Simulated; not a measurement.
# SiTe2: response at fixed volumes

The task, for SiTe2: find the volume at zero pressure and compute its response at set volumes.

Method: DFT PBEsol, spin-orbit coupling, plane waves, PAW.

## 1. Starting point

Symmetry: Fm-3m, No. 225, cubic system. The conventional cell has a = 6.208 Å, b = 6.208 Å, c = 6.208 Å, α = 90.00°, β = 90.00°, γ = 90.00°. Si (site symmetry m-3m) is surrounded by 8 Te at 2.69 Å. Te (site symmetry -43m) has 4 Si at 2.69 Å as nearest neighbours.

Coordinates:

```
CELL_PARAMETERS angstrom
0.00000 3.10418 3.10418
3.10418 0.00000 3.10418
3.10418 3.10418 0.00000
ATOMIC_POSITIONS crystal
Si 0.00000 0.00000 0.00000
Te 0.25000 0.25000 0.25000
Te 0.75000 0.75000 0.75000
```

This is a trial structure built by rule; it need not be a known or stable form of this composition.

The cell is the ideal cubic fluorite prototype; whether it is the stable structure of this composition wasn't checked.

## 2. Seeking zero pressure, try 1

input.yaml

```yaml
crystal:
  lattice:
    - [0.0, 3.1041814573, 3.1041814573]
    - [3.1041814573, 0.0, 3.1041814573]
    - [3.1041814573, 3.1041814573, 0.0]
  atoms:
    - { symbol: Si, position: [0.0, 0.0, 0.0] }
    - { symbol: Te, position: [0.25, 0.25, 0.25] }
    - { symbol: Te, position: [0.75, 0.75, 0.75] }
basis:
  ecutwfc: 420
kpoints:
  mp_grid: { grid: [6, 6, 6] }
hamiltonian:
  xc: pbesol
scf:
  occupations: { method: gaussian, width: 0.05 }
output:
  forces: true
  stress: true
  eigenvalues: true
magnetization:
  noncollinear: true
  spin_orbit: true
```

On the command line:

```bash
dft run input.yaml --threads 1 --pin off --max-ram 2560MiB --backend cpu --events-out ev --progress --plain --runs-dir out
```

The program printed, shortened:

```text
[...]
SCF converged after 8 iterations
Magnetization: |M| = 0.0000 μB,  M = (+0.0000, +0.0000, +0.0000) μB
Absolute magnetization: 0.0000 μB (∫|m|)
  site 0: m = (+0.0000, +0.0000, +0.0000) μB, |m| = 0.0000 μB  (R = 1.11 Å)
  site 1: m = (+0.0000, +0.0000, +0.0000) μB, |m| = 0.0000 μB  (R = 1.11 Å)
  site 2: m = (+0.0000, +0.0000, +0.0000) μB, |m| = 0.0000 μB  (R = 1.11 Å)
Free energy (F): -14427.256180 eV
[...]
E sigma→0 (E₀):  -14427.254879 eV
Entropy (-TS):   -0.002602 eV (-0.867 meV/atom)
Fermi energy:    14.479048 eV
[...]
--- Forces (eV/Å), atoms counted from 1 ---
  atom   1  Si    -0.00000000     0.00000000    -0.00000000
  atom   2  Te     0.00000000    -0.00000000     0.00000000
  atom   3  Te    -0.00000000     0.00000000     0.00000000
[...]
--- Stress (GPa, compression-positive) ---
       30.221335       0.000000       0.000000
        0.000000      30.221335       0.000000
       -0.000000       0.000000      30.221335
  P = ⅓ Tr σ = 30.2213 GPa (302.213 kbar)
--- Band table (eV; the first three rows and the last of 16) ---
[...]
```

Run time: 7.4 s. Hardware: 1 thread of Intel Xeon Platinum 8375C at 2.90GHz (Ice Lake), shared host; peak memory 0.51 GiB.

## 3. Coarse point 2 of the search for the rest volume

Changes to input.yaml since step 2:

```diff
@@ -2,5 +2,5 @@
   lattice:
-    - [0.0, 3.1041814573, 3.1041814573]
-    - [3.1041814573, 0.0, 3.1041814573]
-    - [3.1041814573, 3.1041814573, 0.0]
+    - [0.0, 3.3438781079, 3.3438781079]
+    - [3.3438781079, 0.0, 3.3438781079]
+    - [3.3438781079, 3.3438781079, 0.0]
   atoms:
@@ -12,3 +12,3 @@
 kpoints:
-  mp_grid: { grid: [6, 6, 6] }
+  mp_grid: { grid: [4, 4, 4] }
 hamiltonian:
```

On the command line:

```bash
dft run input.yaml --threads 1 --pin off --max-ram 2560MiB --backend cpu --events-out ev --progress --plain --runs-dir out
```

The program printed, shortened:

```text
[...]
SCF converged after 7 iterations
Magnetization: |M| = 0.0000 μB,  M = (+0.0000, +0.0000, +0.0000) μB
Absolute magnetization: 0.0000 μB (∫|m|)
  site 0: m = (+0.0000, +0.0000, +0.0000) μB, |m| = 0.0000 μB  (R = 1.19 Å)
  site 1: m = (+0.0000, +0.0000, +0.0000) μB, |m| = 0.0000 μB  (R = 1.19 Å)
  site 2: m = (+0.0000, +0.0000, +0.0000) μB, |m| = 0.0000 μB  (R = 1.19 Å)
Free energy (F): -14428.644915 eV
[...]
E sigma→0 (E₀):  -14428.641580 eV
Entropy (-TS):   -0.006671 eV (-2.224 meV/atom)
Fermi energy:    10.759163 eV
[...]
--- Forces (eV/Å), atoms counted from 1 ---
  atom   1  Si    -0.00000000     0.00000000    -0.00000000
  atom   2  Te    -0.00000000     0.00000000    -0.00000000
  atom   3  Te    -0.00000000     0.00000000     0.00000000
[...]
--- Stress (GPa, compression-positive) ---
        4.053279       0.000000       0.000000
        0.000000       4.053279      -0.000000
       -0.000000      -0.000000       4.053279
  P = ⅓ Tr σ = 4.0533 GPa (40.533 kbar)
--- Band table (eV; the first three rows and the last of 8) ---
[...]
```

It took 4.4 s on 1 thread of Intel Xeon Platinum 8375C at 2.90GHz (Ice Lake), shared host; peak memory 0.51 GiB.

## 4. Seeking zero pressure, try 3

Changes to input.yaml since step 3:

```diff
@@ -2,5 +2,5 @@
   lattice:
-    - [0.0, 3.3438781079, 3.3438781079]
-    - [3.3438781079, 0.0, 3.3438781079]
-    - [3.3438781079, 3.3438781079, 0.0]
+    - [0.0, 3.4220181422, 3.4220181422]
+    - [3.4220181422, 0.0, 3.4220181422]
+    - [3.4220181422, 3.4220181422, 0.0]
   atoms:
```

On the command line:

```bash
dft run input.yaml --threads 1 --pin off --max-ram 2560MiB --backend cpu --events-out ev --progress --plain --runs-dir out
```

The program printed, shortened:

```text
[...]
SCF converged after 7 iterations
Magnetization: |M| = 0.0000 μB,  M = (+0.0000, +0.0000, +0.0000) μB
Absolute magnetization: 0.0000 μB (∫|m|)
  site 0: m = (+0.0000, +0.0000, +0.0000) μB, |m| = 0.0000 μB  (R = 1.22 Å)
  site 1: m = (+0.0000, +0.0000, +0.0000) μB, |m| = 0.0000 μB  (R = 1.22 Å)
  site 2: m = (+0.0000, +0.0000, +0.0000) μB, |m| = 0.0000 μB  (R = 1.22 Å)
Free energy (F): -14428.707431 eV
[...]
E sigma→0 (E₀):  -14428.704120 eV
Entropy (-TS):   -0.006623 eV (-2.208 meV/atom)
Fermi energy:    9.619352 eV
[...]
--- Forces (eV/Å), atoms counted from 1 ---
  atom   1  Si    -0.00000000    -0.00000000    -0.00000000
  atom   2  Te     0.00000000     0.00000000    -0.00000000
  atom   3  Te     0.00000000    -0.00000000     0.00000000
[...]
--- Stress (GPa, compression-positive) ---
       -0.069693       0.000000       0.000000
       -0.000000      -0.069693       0.000000
       -0.000000       0.000000      -0.069693
  P = ⅓ Tr σ = -0.0697 GPa (-0.697 kbar)
--- Band table (eV; the first three rows and the last of 8) ---
[...]
```

Run time: 4.5 s. Hardware: 1 thread of Intel Xeon Platinum 8375C at 2.90GHz (Ice Lake), shared host; peak memory 0.53 GiB.

Symmetry fixes shape and atoms, so only the volume is sought, on a coarse mesh:

```
try  volume (Å³/atom)  pressure (GPa)
  1            19.941           30.22
  2            24.926            4.05
  3            26.715           -0.07
```

## 5. Single point at 1.000 V0

input.yaml

```yaml
crystal:
  lattice:
    - [0.0, 3.422, 3.422]
    - [3.422, 0.0, 3.422]
    - [3.422, 3.422, 0.0]
  atoms:
    - { symbol: Si, position: [0.0, 0.0, 0.0] }
    - { symbol: Te, position: [0.25, 0.25, 0.25] }
    - { symbol: Te, position: [0.75, 0.75, 0.75] }
basis:
  ecutwfc: 420
kpoints:
  mp_grid: { grid: [10, 10, 10] }
hamiltonian:
  xc: pbesol
scf:
  occupations: { method: fermi_dirac, width: 0.15 }
output:
  forces: true
  stress: true
  eigenvalues: true
  write_density: true
  write_potential: true
  elf: true
  volumetric_format: npy
magnetization:
  noncollinear: true
  spin_orbit: true
```

On the command line:

```bash
dft run input.yaml --threads 1 --pin off --max-ram 2560MiB --backend cpu --events-out ev --progress --plain --runs-dir out
```

The program printed, shortened:

```text
Warning: RAYON_NUM_THREADS=1 ignored (pool sized by the plan → 1); use --threads N
band count auto-derived: 46 (N_el = 36.0; filled up to band 36; 44 by the electrons, moments and atoms)
[...]
Pseudopotentials: kind: paw_fr
Pseudopotential: Si, paw_fr, valence charge 4, recommended cutoff 420 eV (normal), Si.paw#standard-fr
Pseudopotential: Te, paw_fr, valence charge 16, recommended cutoff 420 eV (normal), Te.paw#standard-fr
Functional definition: PBEsol
[...]
non-collinear run that drives no moment, with spin-orbit: no starting moment large enough to seed its density (crystal.atoms[].spin), no starting occupations that ask for one, no magnetisation constraint and no magnetic field, so the semilocal B_xc is pinned to zero
Crystal: 3 atoms, lattice volume = 80.144 Å³
Basis set: ecut = 420 eV, 1471 PW (Γ), exchange–correlation on 72×72×72 points (8 copies of the dense FFT grid, shifted against one another)
[...]
SCF converged after 8 iterations
Magnetization: |M| = 0.0000 μB,  M = (+0.0000, +0.0000, +0.0000) μB
Absolute magnetization: 0.0000 μB (∫|m|)
  site 0: m = (+0.0000, +0.0000, +0.0000) μB, |m| = 0.0000 μB  (R = 1.22 Å)
  site 1: m = (+0.0000, +0.0000, +0.0000) μB, |m| = 0.0000 μB  (R = 1.22 Å)
  site 2: m = (+0.0000, +0.0000, +0.0000) μB, |m| = 0.0000 μB  (R = 1.22 Å)
Free energy (F): -14428.787762 eV
[...]
E sigma→0 (E₀):  -14428.721394 eV
Entropy (-TS):   -0.132735 eV (-44.245 meV/atom)
Fermi energy:    9.423408 eV
[...]
--- Forces (eV/Å), atoms counted from 1 ---
  atom   1  Si     0.00000000    -0.00000000     0.00000000
  atom   2  Te    -0.00000000     0.00000000    -0.00000000
  atom   3  Te    -0.00000000    -0.00000000     0.00000000
[...]
--- Stress (GPa, compression-positive) ---
        0.196283      -0.000000       0.000000
        0.000000       0.196283       0.000000
       -0.000000      -0.000000       0.196283
  P = ⅓ Tr σ = 0.1963 GPa (1.963 kbar)
--- Band table (eV; the first three rows and the last of 47) ---
[...]
```

It took 39 s on 1 thread of Intel Xeon Platinum 8375C at 2.90GHz (Ice Lake), shared host; peak memory 0.67 GiB.

The maps below are laid out on this run's own conventional cell (a, b, c = 6.844, 6.844, 6.844 Å).

Density in a lattice plane of the grid's cell (edges 6.84 and 6.84 Å, at 0.250 of the third edge), which holds Te.

Values in e/Å³, 12 rows by 12 columns:
```
 0.08  0.13  0.28  0.40  0.28  0.13  0.08  0.13  0.28  0.40  0.28  0.13
 0.13  0.28  1.16  4.59  1.16  0.28  0.13  0.28  1.16  4.60  1.16  0.28
 0.16  0.40  4.60 16.61  4.59  0.40  0.16  0.40  4.59 16.61  4.60  0.40
 0.13  0.28  1.16  4.60  1.16  0.28  0.13  0.28  1.16  4.59  1.16  0.28
 0.08  0.13  0.28  0.40  0.28  0.13  0.08  0.13  0.28  0.40  0.28  0.13
 0.06  0.08  0.13  0.16  0.13  0.08  0.06  0.08  0.13  0.16  0.13  0.08
 0.08  0.13  0.28  0.40  0.28  0.13  0.08  0.13  0.28  0.40  0.28  0.13
 0.13  0.28  1.16  4.60  1.16  0.28  0.13  0.28  1.16  4.59  1.16  0.28
 0.16  0.40  4.59 16.61  4.60  0.40  0.16  0.40  4.60 16.61  4.59  0.40
 0.13  0.28  1.16  4.59  1.16  0.28  0.13  0.28  1.16  4.60  1.16  0.28
 0.08  0.13  0.28  0.40  0.28  0.13  0.08  0.13  0.28  0.40  0.28  0.13
 0.06  0.08  0.13  0.16  0.13  0.08  0.06  0.08  0.13  0.16  0.13  0.08
```
Columns run along the first of these edges and rows up along the second, over one cell in 12 and 12 even steps from the bottom left corner. Atoms in the plane (fractional): Te at (0.25, 0.25), Te at (0.75, 0.75), Te at (0.25, 0.75), Te at (0.75, 0.25).

ELF in the same plane.

Values, 12 rows by 12 columns:
```
0.13 0.31 0.55 0.54 0.55 0.32 0.13 0.31 0.55 0.54 0.55 0.31
0.20 0.55 0.46 0.20 0.47 0.55 0.20 0.55 0.46 0.20 0.45 0.55
0.24 0.54 0.20 0.23 0.20 0.54 0.24 0.54 0.20 0.23 0.20 0.54
0.20 0.55 0.45 0.20 0.46 0.55 0.20 0.55 0.47 0.20 0.46 0.55
0.13 0.31 0.55 0.54 0.55 0.31 0.13 0.32 0.55 0.54 0.55 0.31
0.10 0.13 0.20 0.24 0.20 0.13 0.10 0.13 0.20 0.24 0.20 0.13
0.13 0.31 0.55 0.54 0.55 0.31 0.13 0.31 0.55 0.54 0.55 0.32
0.20 0.55 0.46 0.20 0.45 0.55 0.20 0.55 0.46 0.20 0.47 0.55
0.24 0.54 0.20 0.23 0.20 0.54 0.24 0.54 0.20 0.23 0.20 0.54
0.20 0.55 0.47 0.20 0.46 0.55 0.20 0.55 0.45 0.20 0.46 0.55
0.13 0.32 0.55 0.54 0.55 0.31 0.13 0.31 0.55 0.54 0.55 0.31
0.10 0.13 0.20 0.24 0.20 0.13 0.10 0.13 0.20 0.24 0.20 0.13
```
Columns run along the first of these edges and rows up along the second, over one cell in 12 and 12 even steps from the bottom left corner. Atoms in the plane (fractional): Te at (0.25, 0.25), Te at (0.75, 0.75), Te at (0.25, 0.75), Te at (0.75, 0.25).

Both are smooth fields of the valence electrons: close to the nuclei they are not physical.

Outside the cores ELF peaks at 0.79 in the shell around Si, 0.9 Å from Si; 0.60 beside Te, off the lines to its neighbours, 1.3 Å from Te; 0.59 on the Te–Si line, 1.2 Å from Te.

## 6. Phonons at Γ at 1.000 V0

Changes to input.yaml since step 5:

```diff
@@ -18,9 +18,3 @@
 output:
-  forces: true
-  stress: true
   eigenvalues: true
-  write_density: true
-  write_potential: true
-  elf: true
-  volumetric_format: npy
 magnetization:
@@ -28 +22,4 @@
   spin_orbit: true
+phonons:
+  method: dfpt
+  eigenvectors: true
```

On the command line:

```bash
dft run input.yaml --threads 1 --pin off --max-ram 2560MiB --backend cpu --events-out ev --progress --plain --runs-dir out
```

The program printed, shortened:

```text
Warning: RAYON_NUM_THREADS=1 ignored (pool sized by the plan → 1); use --threads N
band count auto-derived: 46 (N_el = 36.0; filled up to band 36; 44 by the electrons, moments and atoms)
zone centre: on kpoints.mp_grid the ground state, and the responses unless they are solved on pairs of k-points, stand on 102 of the mesh's 1000 k-points, reduced under 8 symmetry operations, with k and −k counted as one. Each operation leaves every solved displacement unchanged or reverses it
[...]
[... 4 set-up lines as earlier in the session ...]
[...]
Absolute magnetization: 0.0000 μB (∫|m|)
  site 0: m = (+0.0000, +0.0000, +0.0000) μB, |m| = 0.0000 μB  (R = 1.22 Å)
  site 1: m = (+0.0000, +0.0000, +0.0000) μB, |m| = 0.0000 μB  (R = 1.22 Å)
  site 2: m = (+0.0000, +0.0000, +0.0000) μB, |m| = 0.0000 μB  (R = 1.22 Å)
Free energy (F): -14428.787762 eV
[...]
E sigma→0 (E₀):  -14428.721394 eV
Entropy (-TS):   -0.132736 eV (-44.245 meV/atom)
Fermi energy:    9.423403 eV
[...]
--- Band table (eV; the first three rows and the last of 102) ---
[...]
--- Phonons (Γ-DFPT): 2 representative perturbations + reference, on 102 of 1000 k-points (Σ response iterations 15) ---
  k mesh reduced under 8 symmetry operations, with k and −k counted as one. Each operation leaves every solved displacement unchanged or reverses it
  ASR residual: 4.833e-5 → 0.000e0 eV/Å²; symmetrization residual: 1.310e-5 eV/Å²
  ASR residual per site (eV/Å²): 4.83e-5 1.84e-5 1.84e-5
  Γ frequencies (cm⁻¹): 0.00 0.00 0.00 97.22 97.22 97.22 109.12 109.12 109.12
  non-analytic LO–TO correction: not included (Born effective charges unavailable; polar crystals: no LO–TO splitting at Γ)
```

It took 7.1 min on 1 thread of Intel Xeon Platinum 8375C at 2.90GHz (Ice Lake), shared host; peak memory 1.9 GiB.

The optical modes at Γ, the three translations left out (i: imaginary):

```
cm⁻¹   THz  modes
  97  2.91      3
 109  3.27      3
```

Displacements in the lowest optical mode (97 cm⁻¹), eigenvector over the root of the mass, scaled so that the longest move is 1. It is one member of a degenerate level, so its direction within the level is arbitrary.

```
atom      x      y      z
 Si1   0.00   0.00   0.00
 Te2   0.39  -0.89  -0.23
 Te3  -0.39   0.89   0.23
```

Displacements in the highest mode (109 cm⁻¹), eigenvector over the root of the mass, scaled so that the longest move is 1. It is one member of a degenerate level, so its direction within the level is arbitrary.

```
atom     x      y      z
 Si1  0.00  -0.80   0.60
 Te2  0.00   0.09  -0.07
 Te3  0.00   0.09  -0.07
```

## 7. Elastic constants at 1.000 V0

Changes to input.yaml since step 6:

```diff
@@ -18,2 +18,4 @@
 output:
+  forces: true
+  stress: true
   eigenvalues: true
@@ -22,4 +24,5 @@
   spin_orbit: true
-phonons:
-  method: dfpt
-  eigenvectors: true
+elastic:
+  mode: relaxed_ion
+  amplitude: 0.005
+  stencil: two_point
```

On the command line:

```bash
dft run input.yaml --threads 1 --pin off --max-ram 2560MiB --backend cpu --events-out ev --progress --plain --runs-dir out
```

The program printed, shortened:

```text
Warning: RAYON_NUM_THREADS=1 ignored (pool sized by the plan → 1); use --threads N
band count auto-derived: 48 (N_el = 36.0; filled up to band 36; 44 by the electrons, moments and atoms)
[...]
[... 4 set-up lines as earlier in the session ...]
[...]
non-collinear run that drives no moment, with spin-orbit: no starting moment large enough to seed its density (crystal.atoms[].spin), no starting occupations that ask for one, no magnetisation constraint and no magnetic field, so the semilocal B_xc is pinned to zero
Crystal: 3 atoms, lattice volume = 80.144 Å³
Basis set: ecut = 420 eV, 1471 PW (Γ), exchange–correlation on 72×72×72 points (8 copies of the dense FFT grid, shifted against one another)
[...]
  moduli (Voigt/Reuss/Hill, GPa): K = 51.67/51.67/51.67   G = 1.42/35.46/18.44   E = 49.43   ν = 0.341
  mechanically stable: NO (min eigenvalue of sym C = -13.93 GPa)
  strain η (Voigt 11):  stress-route row diagonal C_11 = 42.38 GPa, energy-path curvature d²(F+E_count+ΔE)/dδ²/Ω₀ = 42.40 GPa
         δ    σ_11 (GPa)             F (eV)   n_scf  n_hpsi   n_pw
    -5.000e-3      -0.4136      -14428.7870002      10   45070   1588   relax 0 steps, max|allowed force component| 2.78e-17 eV/Å
     5.000e-3       0.0102      -14428.7879924       8   41954   1592   relax 0 steps, max|allowed force component| 2.78e-17 eV/Å
  strain η (Voigt 23):  stress-route row diagonal C_44 = 7.01 GPa, energy-path curvature d²(F+E_count+ΔE)/dδ²/Ω₀ = 7.14 GPa
         δ    σ_23 (GPa)             F (eV)   n_scf  n_hpsi   n_pw
    -5.000e-3      -0.0350      -14428.7877162       2   32107   1588   relax 3 steps, max|allowed force component| 1.11e-7 eV/Å
     5.000e-3       0.0350      -14428.7877162       2   32034   1588   relax 2 steps, max|allowed force component| 1.09e-6 eV/Å
```

It took 12 min on 1 thread of Intel Xeon Platinum 8375C at 2.90GHz (Ice Lake), shared host; peak memory 1.3 GiB.

## 8. Outcome

```
                                            quantity                      value
reference volume V0, last point of the coarse search  26.72 Å³/atom at -0.1 GPa
                           pressure, gap at 1.000 V0      0.2 GPa, none (metal)
                                  optical modes at Γ             97 to 109 cm⁻¹
                         C11, C12, C44 (relaxed-ion)              42, 56, 7 GPa
```

What this shows: All optical modes at Γ are real, so no distortion that keeps the cell lowers the energy to second order; that says nothing of other wave vectors. The relaxed-ion tensor has an eigenvalue of -13.9 GPa, so some strain lowers the energy: the cell is mechanically unstable. In a metal such response values depend on mesh and smearing, which were not converged here.
